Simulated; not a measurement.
# CH2SeTe: atomisation energy in Python

How much energy holds CH2SeTe together? A script is to give an atomisation energy; the system is CH2SeTe.

All numbers are computed with the Python package of the program. Level of theory: CCSD(T)/def2-SVP.

**1. Starting point**

Bond lengths: Se1–C2 1.944 Å, C2–Te3 2.107 Å, C2–H4 1.087 Å, Te3–H5 1.706 Å. Angles: Se1–C2–Te3 123.8°, Se1–C2–H4 118.9°, Te3–C2–H4 117.2°, C2–Te3–H5 91.2°.

No structure file is read: the coordinates are typed or built in the script.

**2. The code**

run_tae.py

```python
"""Atomisation energy of CH2SeTe at the given geometry."""

from collections import Counter

import dft as az
from ase import Atoms


def total_energy(molecule, charge=0, unpaired=0):
    calc = (
        molecule.calculation()
        .basis(gaussian="def2-SVP")
        .correlation("CCSD(T)")
    )
    if charge:
        calc = calc.charge(charge)
    if unpaired:
        calc = calc.spin("collinear", total=unpaired)
    return calc.run(threads=1).report["free_energy_ev"]

atoms = Atoms(["Se", "C", "Te", "H", "H"], positions=[
    (-1.3777, -1.4843, -0.9467),
    (-0.0289, -0.6281, 0.1608),
    (1.2045, 0.9472, -0.5006),
    (0.1535, -1.0152, 1.1603),
    (0.0985, 2.1067, 0.0848),
])
ch2sete = az.Crystal.molecule_from_ase(atoms)

# Hund ground states
unpaired = {"Se": 2, "C": 2, "Te": 2, "H": 1}
counts = Counter(site.symbol for site in ch2sete.cartesian_sites)
atom_energy = {s: total_energy(az.Crystal.molecule().atom(s, (0, 0, 0)), 0, unpaired[s]) for s in counts}
whole = total_energy(ch2sete, 0, 0)
for s, e in atom_energy.items():
    print(f"{s:2s} x{counts[s]}  {e:14.5f} eV")
print(f"CH2SeTe: {whole:.5f} eV")
split = sum(counts[s] * e for s, e in atom_energy.items()) - whole
print(f"atomisation energy (no zero-point term): {23.060548 * split:.1f} kcal/mol, {split / sum(counts.values()):.3f} eV an atom")
```

**3. What the engine is handed**

The package turns the script's settings into the engine's input (first run):

```yaml
crystal:
  periodic: [false, false, false]
  atoms:
    - { symbol: Se, position_ang: [0.0, 0.0, 0.0] }
basis:
  gaussian:
    orbitals: def2-SVP
magnetization:
  spin_polarized: true
  initial_magnetization: 2.0
correlation:
  method: ccsd_t
```

**4. Running it**

Started as:

```bash
python run_tae.py
```

Standard output:

```text
Se x1    -65299.95782 eV
C  x1     -1026.28847 eV
Te x1     -7267.84179 eV
H  x2       -13.58606 eV
CH2SeTe: -73633.77434 eV
atomisation energy (no zero-point term): 288.6 kcal/mol, 2.503 eV an atom
```

Wall time 11 s (1 thread of Arm Neoverse V2, shared host); peak memory 0.34 GiB.

**5. Inputs of later runs**

The engine's inputs for some of the other runs:

Run 2, against run 1:

```diff
@@ -4 +4 @@
-    - { symbol: Se, position_ang: [0.0, 0.0, 0.0] }
+    - { symbol: C, position_ang: [0.0, 0.0, 0.0] }
```

Run 3, against run 1:

```diff
@@ -4 +4 @@
-    - { symbol: Se, position_ang: [0.0, 0.0, 0.0] }
+    - { symbol: Te, position_ang: [0.0, 0.0, 0.0] }
```

Run 4, against run 1:

```diff
@@ -4 +4 @@
-    - { symbol: Se, position_ang: [0.0, 0.0, 0.0] }
+    - { symbol: H, position_ang: [0.0, 0.0, 0.0] }
@@ -10 +10 @@
-  initial_magnetization: 2.0
+  initial_magnetization: 1.0
```

**6. The engine's runs**

One row for each of the 5 runs:

```
run   system  unpaired or total moment  energy (eV)  <S²>  iterations in all  CPU time (s)
  1       Se                         2  -65299.9578  2.01                 63          0.44
  2        C                         2   -1026.2885  2.01                 65          0.13
  3       Te                         2   -7267.8418  2.01                 78          0.33
  4        H                         1     -13.5861  0.75                 12          0.06
  5  CH2SeTe                   not set  -73633.7743  0.00                120           9.7
```

Totals carry meaning only in balanced differences at one level of theory.

**7. Outcome**

| quantity | value |
| --- | --- |
| atomisation energy, no zero point | 288.6 kcal/mol |
| runs compared | 5 |

Zero-point motion and spin-orbit terms of the atoms are left out, and both would lower it. 288.6 kcal/mol from the electronic energies, without the zero-point term. What to keep in mind:
- The geometry is a force-field or estimated start, not a minimum of this method, and the basis set is short of its limit. All parts are taken at fixed geometry, without zero-point energy.
- def2 sets replace the cores of elements past krypton by effective core potentials.
- In double-zeta sets correlated atomisation energies come out some 10 to 15 % low.
- The spin-orbit lowering of heavy atoms is left out.
